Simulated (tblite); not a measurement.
**SnAsH4F (SMILES [F][SnH2][AsH2]): GFN2-xTB**

Wanted: energy and gradient of SnAsH4F. 

The calculation is run with tblite 0.8.0.

19 further runs of the same task are left out: 19 set aside as unsound or not needed.

## 1. The molecule

SnAsH4F has 7 atoms, charge 0, and is taken as a singlet. As SMILES, `[F][SnH2][AsH2]`. The Sn2–H4 distance was set to 3.115 Å, away from the relaxed value. At this shape a bond of the SMILES string is far longer than usual.

Bond lengths: F1–Sn2 1.974 Å, Sn2–As3 2.569 Å, Sn2–H5 1.734 Å, As3–H6 1.501 Å, As3–H7 1.506 Å. Angles: F1–Sn2–As3 100.4°, F1–Sn2–H5 98.9°, As3–Sn2–H5 125.4°, Sn2–As3–H6 90.4°, Sn2–As3–H7 91.6°, H6–As3–H7 89.3°.

## 2. Energy and gradient at GFN2-xTB

Input file start.xyz:

```xyz
7

F     -1.857721     1.009503     1.365769
Sn    -0.189491     0.877633     0.319019
As     1.497629     0.396003     2.195639
H     -1.035750    -1.314360    -1.725880
H     -0.310681     2.363283    -0.566751
H      1.492249     1.844973     2.586669
H      2.660419     0.668183     1.278499
```

Input file xtb_job.py:

```python
import json
import numpy as np
from tblite.interface import Calculator
from tblite.interface import symbols_to_numbers

symbols = list(map(str, np.loadtxt("start.xyz", skiprows=2, usecols=0, dtype=str, ndmin=1)))
numbers = np.array(symbols_to_numbers(symbols))
positions = np.loadtxt("start.xyz", skiprows=2, usecols=(1, 2, 3), ndmin=2) / 0.529177210903

xtb = Calculator("GFN2-xTB", numbers, positions, charge=0, uhf=0)
xtb.set("accuracy", 0.1)
res = xtb.singlepoint()

print(f"E(total): {res.get('energy'):.8f} Eh")
eps = np.atleast_2d(res.get("orbital-energies")) * 27.211386
occ = np.atleast_2d(res.get("orbital-occupations"))
filled = occ.sum(axis=0) if eps.shape[0] == 1 else occ[0]
homo = np.nonzero(filled > 0.5)[0].max()
print("  MO   occupation   energy/eV")
for i in range(max(0, homo - 4), min(eps.shape[1], homo + 5)):
    print(f"{i + 1:4d} {filled[i]:10.4f} {eps[0, i]:12.4f}")
mu = res.get("dipole") * 2.541746
print(f"Dipole moment: {np.linalg.norm(mu):.4f} D, components " + " ".join(f"{c:.4f}" for c in mu))
q = res.get("charges")
g = res.get("gradient")
print("atom     charge      dE/dx        dE/dy        dE/dz   (Eh/bohr)")
for i, s in enumerate(symbols):
    print(f"{s:<2}{i + 1:<3} {q[i]:9.4f} {g[i, 0]:12.7f} {g[i, 1]:12.7f} {g[i, 2]:12.7f}")
print(f"gradient norm {np.linalg.norm(g):.6f} Eh/bohr")
out = {k: np.asarray(res.get(k)).tolist() for k in ("energy", "gradient", "charges", "dipole", "orbital-energies", "orbital-occupations")}
out.update(symbols=symbols, positions=(positions * 0.529177210903).tolist())
json.dump(out, open("results.json", "w"))
```

Started as:

```console
python xtb_job.py
```

Output:

```text
------------------------------------------------------------
  cycle        total energy    energy error   density error
------------------------------------------------------------
      1     -10.98042370464  -1.0996067E+01   4.9231871E-01
      2     -10.73417588945   2.4624782E-01   4.5590247E-01
      3     -11.12140090231  -3.8722501E-01   2.4142471E-01
      4     -11.19598971592  -7.4588814E-02   1.5278864E-01
      5     -11.18988785651   6.1018594E-03   1.4456105E-01
      6     -11.18342060172   6.4672548E-03   9.9558223E-02
      7     -11.19890772153  -1.5487120E-02   4.4730896E-02
      8     -11.19871795910   1.8976244E-04   4.3365905E-02
      9     -11.19853784785   1.8011124E-04   2.8751851E-02
     10     -11.19870088137  -1.6303352E-04   1.7487403E-02
     11     -11.19907170623  -3.7082485E-04   1.0173895E-02
     12     -11.19921416548  -1.4245926E-04   1.7180296E-03
     13     -11.19921347598   6.8950850E-07   1.2364623E-03
     14     -11.19921414684  -6.7086379E-07   8.0627119E-04
     15     -11.19921478634  -6.3949979E-07   8.2738677E-05
     16     -11.19921478770  -1.3601653E-09   5.5425937E-05
     17     -11.19921478833  -6.3409900E-10   1.3296016E-05
     18     -11.19921478847  -1.3466561E-10   8.6704800E-06
     19     -11.19921478858  -1.1054446E-10   8.4213293E-07
------------------------------------------------------------

 total:                                   0.012 sec
E(total): -11.19921479 Eh
  MO   occupation   energy/eV
   6     2.0000     -12.4857
   7     2.0000     -12.4006
   8     2.0000     -12.3673
   9     2.0000     -11.5656
  10     2.0000     -10.1498
  11     0.0000      -9.1840
  12     0.0000      -6.0221
  13     0.0000      -5.3795
  14     0.0000      -4.4997
Dipole moment: 6.2834 D, components 5.8598 1.6981 1.5033
atom     charge      dE/dx        dE/dy        dE/dz   (Eh/bohr)
F 1     -0.3770    0.0054019   -0.0030952   -0.0058430
Sn2      0.4105    0.0072009    0.0328576    0.0180850
As3      0.1728   -0.0085949    0.0066083   -0.0114379
H 4     -0.1543   -0.0078243   -0.0172554   -0.0142264
H 5     -0.0495    0.0023374   -0.0163218    0.0102332
H 6      0.0134    0.0022625   -0.0024792    0.0021442
H 7     -0.0159   -0.0007835   -0.0003143    0.0010449
gradient norm 0.052301 Eh/bohr
```

Run time: 0.37 s. Hardware: 1 thread of Intel Xeon at 2.50GHz (Skylake/Cascade Lake), shared host.

## 3. Summary of results

Level: GFN2-xTB.

```
                quantity         value
            total energy  -11.19921 Eh
           dipole moment        6.28 D
             HOMO energy     -10.15 eV
             LUMO energy      -9.18 eV
           HOMO–LUMO gap       0.97 eV
largest force on an atom    1.964 eV/Å
```
